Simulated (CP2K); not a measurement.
# CH2F3OSi (SMILES FC(F)(F)O[SiH2]) at AM1

Aim: the vertical ionisation energy of CH2F3OSi at AM1, from 2 runs. 

Program for the calculation: CP2K 2026.2.

1 further run of the same task is left out (set aside as unsound or not needed).

**1. The system as given**

CH2F3OSi has 8 atoms, charge 0, and is taken as a doublet. As SMILES, `FC(F)(F)O[SiH2]`. Geometry: relaxed at GFN2-xTB. This is one conformer, not always the lowest.

Bond lengths: F1–C2 1.350 Å, C2–F3 1.349 Å, C2–F4 1.333 Å, C2–O5 1.286 Å, O5–Si6 1.687 Å, Si6–H7 1.454 Å, Si6–H8 1.445 Å. Angles: F1–C2–F3 104.7°, F1–C2–F4 106.1°, F1–C2–O5 113.6°, F3–C2–F4 106.2°, F3–C2–O5 113.6°, F4–C2–O5 111.9°, C2–O5–Si6 124.8°, O5–Si6–H7 107.8°, O5–Si6–H8 96.0°, H7–Si6–H8 123.7°.

**2. Energy and gradient at AM1**

Contents of run.inp:

```
&GLOBAL
  PROJECT_NAME run
  RUN_TYPE ENERGY_FORCE
  PRINT_LEVEL MEDIUM
&END GLOBAL

&FORCE_EVAL
  METHOD QS
  &DFT
    MULTIPLICITY 2
    SPIN_POLARIZED T
    &QS
      METHOD AM1
      EPS_DEFAULT 1.0E-10
      &SE
        &COULOMB
          CUTOFF [angstrom] 50
          RC_RANGE [angstrom] 0
        &END COULOMB
        &EXCHANGE
          CUTOFF [angstrom] 50
          RC_RANGE [angstrom] 0
        &END EXCHANGE
      &END SE
    &END QS
    &POISSON
      PERIODIC NONE
      POISSON_SOLVER ANALYTIC
    &END POISSON
    # SCF settings
    &SCF
      SCF_GUESS ATOMIC
      EPS_SCF 1.0E-07
      MAX_SCF 80
      ADDED_MOS 2
      &DIAGONALIZATION
        ALGORITHM STANDARD
      &END DIAGONALIZATION
      &MIXING
        METHOD DIRECT_P_MIXING
        ALPHA 0.4
      &END MIXING
    &END SCF
    # extra output
    &PRINT
      &MOMENTS
        PERIODIC F
        REFERENCE COM
        MAX_MOMENT 1
      &END MOMENTS
      &MO ON
        ENERGIES T
        OCCUPATION_NUMBERS T
        NDIGITS 6
        &EACH
          QS_SCF 0
        &END EACH
        ADD_LAST NUMERIC
      &END MO
      &HIRSHFELD OFF
      &END HIRSHFELD
    &END PRINT
  &END DFT
  &SUBSYS
    # vacuum box
    &CELL
      ABC 11.8 11.5 10
      PERIODIC NONE
    &END CELL
    &COORD
      F      6.420675     3.976430     5.355790
      C      6.947325     5.155240     4.961780
      F      7.686475     5.568990     6.011290
      F      7.812025     4.867800     3.988710
      O      6.066515     6.012100     4.582340
      Si     4.755805     6.520900     5.514510
      H      3.987975     5.342030     5.881170
      H      4.289085     7.523570     4.583760
    &END COORD
  &END SUBSYS
  # extra output
  &PRINT
    &FORCES ON
    &END FORCES
  &END PRINT
&END FORCE_EVAL
```

Launch:

```sh
$ OMP_NUM_THREADS=1 cp2k.psmp -i run.inp > run.out 2>&1
```

Log:

```text
CP2K| version string:                                       CP2K version 2026.2
[...]
 GLOBAL| Method name                                                        CP2K
[...]
 GLOBAL| Run type                                                   ENERGY_FORCE
[...]
                             - Atoms:                                          8
[...]
                             - Spherical basis functions:                     26
[...]
 Number of electrons:                                                         19
[...]
     1 P_Mix/Diag. 0.40E+00    0.0     0.33749400       -67.7160498350 -6.77E+01
[...]
    27 DIIS/Diag.  0.81E-07    0.0     0.00000009       -74.0933097748 -1.85E-13
  *** SCF run converged in    27 steps ***
  Core-core repulsion energy [eV]:                           3566.30859916873169
  Core Hamiltonian energy [eV]:                             -3359.89253534065119
  Two-electron integral energy [eV]:                        -4445.19511462611172
  Electronic energy [eV]:                                   -5582.49009265370751
  Total energy [eV]:                                        -2016.18149348497536
  Atomic reference energy [eV]:                              2007.25126390490209
  Heat of formation [kcal/mol]:                              -205.93600269739375
[...]
 SE_DIPOLE| Moment [Debye]          2.11925676      -1.38478805      -1.16383936
 SE_DIPOLE| Derivative [a.u.]       0.00000000       0.00000000       0.00000000
 ENERGY| Total FORCE_EVAL ( QS ) energy [hartree]            -74.093309774805959
 FORCES| Atomic forces [hartree/bohr]
 FORCES|   Atom     x               y               z               |f|
 FORCES|      1 -2.07300775E-02 -2.45235122E-02  7.52750583E-03   3.29818451E-02
 FORCES|      2  6.41521700E-02 -6.45977991E-02  2.89295614E-02   9.55264157E-02
 FORCES|      3  1.30989790E-02  1.82493033E-02  2.56218486E-02   3.40749093E-02
 FORCES|      4  2.14877126E-02 -2.31197774E-03 -3.52561391E-02   4.13529005E-02
 FORCES|      5 -2.02626643E-02  4.89251116E-02 -5.69574129E-02   7.77713893E-02
 FORCES|      6 -4.30618450E-02  1.70713425E-02  2.83424610E-02   5.43051408E-02
 FORCES|      7 -4.86886400E-03  4.77787554E-03 -3.93921792E-05   6.82169210E-03
 FORCES|      8 -9.81541092E-03  2.40965612E-03  1.83156741E-03   1.02714835E-02
 FORCES| Sum     2.95596880E-15  1.52655666E-15  2.44249065E-15
 FORCES| Total atomic force                                       4.12721303E-15
[...]
```

Run time: 0.3 s. Hardware: 1 thread of Arm Neoverse V1, shared host.

**3. The singlet cation at the same level**

Contents of gas.inp:

```
&GLOBAL
 PROJECT_NAME gas
 RUN_TYPE ENERGY_FORCE
 PRINT_LEVEL MEDIUM
&END GLOBAL

&FORCE_EVAL
 METHOD Quickstep
 &DFT
  CHARGE 1
  MULTIPLICITY 1
  ! Quickstep
  &QS
   METHOD AM1
   EPS_DEFAULT 1.0E-10
   &SE
    &COULOMB
     CUTOFF [angstrom] 50
     RC_RANGE [angstrom] 0
    &END COULOMB
    &EXCHANGE
     CUTOFF [angstrom] 50
     RC_RANGE [angstrom] 0
    &END EXCHANGE
   &END SE
  &END QS
  ! cluster boundary conditions
  &POISSON
   PERIODIC NONE
   POISSON_SOLVER ANALYTIC
  &END POISSON
  ! SCF settings
  &SCF
   SCF_GUESS ATOMIC
   EPS_SCF 1.0E-07
   MAX_SCF 100
   ADDED_MOS 4
   &DIAGONALIZATION
    ALGORITHM STANDARD
   &END DIAGONALIZATION
   &MIXING
    METHOD DIRECT_P_MIXING
    ALPHA 0.4
   &END MIXING
  &END SCF
  &PRINT
   &MOMENTS
    PERIODIC F
    REFERENCE COM
    MAX_MOMENT 1
   &END MOMENTS
   &MO ON
    ENERGIES T
    OCCUPATION_NUMBERS T
    NDIGITS 6
    &EACH
     QS_SCF 0
    &END EACH
    ADD_LAST NUMERIC
   &END MO
   &HIRSHFELD OFF
   &END HIRSHFELD
  &END PRINT
 &END DFT
 ! structure
 &SUBSYS
  ! vacuum box
  &CELL
   ABC [angstrom] 11.8 11.5 10
   PERIODIC NONE
  &END CELL
  &COORD
   F      6.420675     3.976430     5.355790
   C      6.947325     5.155240     4.961780
   F      7.686475     5.568990     6.011290
   F      7.812025     4.867800     3.988710
   O      6.066515     6.012100     4.582340
   Si     4.755805     6.520900     5.514510
   H      3.987975     5.342030     5.881170
   H      4.289085     7.523570     4.583760
  &END COORD
 &END SUBSYS
 &PRINT
  &FORCES ON
  &END FORCES
 &END PRINT
&END FORCE_EVAL
```

Launch:

```sh
$ OMP_NUM_THREADS=1 cp2k.psmp -i gas.inp -o gas.out
```

Log:

```text
CP2K| version string:                                       CP2K version 2026.2
[...]
 GLOBAL| Method name                                                        CP2K
[...]
 GLOBAL| Run type                                                   ENERGY_FORCE
[...]
                             - Atoms:                                          8
[...]
                             - Spherical basis functions:                     26
[...]
 Number of electrons:                                                         36
[...]
     1 P_Mix/Diag. 0.40E+00    0.0     0.66603086       -67.0268822904 -6.70E+01
[...]
    18 DIIS/Diag.  0.46E-07    0.0     0.00000006       -73.7583329916 -4.26E-14
  *** SCF run converged in    18 steps ***
  Core-core repulsion energy [eV]:                           3566.30859916873169
  Core Hamiltonian energy [eV]:                             -3323.31710950332263
  Two-electron integral energy [eV]:                        -4500.11560263826777
  Electronic energy [eV]:                                   -5573.37491082245742
  Total energy [eV]:                                        -2007.06631165372482
  Atomic reference energy [eV]:                              2007.25126390490209
  Heat of formation [kcal/mol]:                                 4.26510057280931
[...]
 SE_DIPOLE| Moment [Debye]          8.24141808      -6.04832940      -3.72932778
 SE_DIPOLE| Derivative [a.u.]       0.00000000       0.00000000       0.00000000
 ENERGY| Total FORCE_EVAL ( QS ) energy [hartree]            -73.758332991585192
 FORCES| Atomic forces [hartree/bohr]
 FORCES|   Atom     x               y               z               |f|
 FORCES|      1 -2.65257535E-02 -1.68346079E-02  7.25645795E-03   3.22440042E-02
 FORCES|      2  1.08188412E-01 -1.03267915E-01  2.22056766E-02   1.51202139E-01
 FORCES|      3  3.70936641E-03  2.41751249E-02  2.49230237E-02   3.49192379E-02
 FORCES|      4  1.53976786E-02  1.68247462E-03 -3.29508146E-02   3.64098257E-02
 FORCES|      5 -6.57469234E-02  8.25167705E-02 -2.02133966E-02   1.07425587E-01
 FORCES|      6 -3.22230150E-02 -8.40928901E-03 -2.89150666E-02   4.41035136E-02
 FORCES|      7  1.84665865E-03  1.00643352E-02  1.53199612E-02   1.84228717E-02
 FORCES|      8 -4.64642362E-03  1.00731068E-02  1.23741584E-02   1.66185597E-02
 FORCES| Sum     1.22124533E-15 -1.27675648E-15 -3.60822483E-16
 FORCES| Total atomic force                                       1.80325820E-15
[...]
```

Wall time 0.26 s (1 thread of Arm Neoverse V1, shared host).

**4. Outcome**

At AM1:

```
                                                   quantity            value
                             doublet CH2F3OSi: total energy     -74.09331 Eh
                            doublet CH2F3OSi: dipole moment           2.79 D
       doublet CH2F3OSi: HOMO energy (highest over α and β)         -9.37 eV
        doublet CH2F3OSi: LUMO energy (lowest over α and β)         -1.18 eV
doublet CH2F3OSi: heat of formation at this unrelaxed shape  -205.9 kcal/mol
                 doublet CH2F3OSi: largest force on an atom       4.912 eV/Å
                               singlet cation: total energy     -73.75833 Eh
                                singlet cation: HOMO energy        -18.46 eV
                                singlet cation: LUMO energy         -8.82 eV
                              singlet cation: HOMO–LUMO gap          9.64 eV
  singlet cation: heat of formation at this unrelaxed shape     4.3 kcal/mol
                   singlet cation: largest force on an atom       7.775 eV/Å
         vertical ionisation energy (to the singlet cation)         9.115 eV
```

**Reading.** The vertical ionisation energy comes to 9.12 eV (879 kJ/mol). The largest force (doublet CH2F3OSi) is 4.91 eV/Å: the shape isn't a stationary point for this species at this level. Only the singlet of the ionised species was computed; a triplet could lie lower.
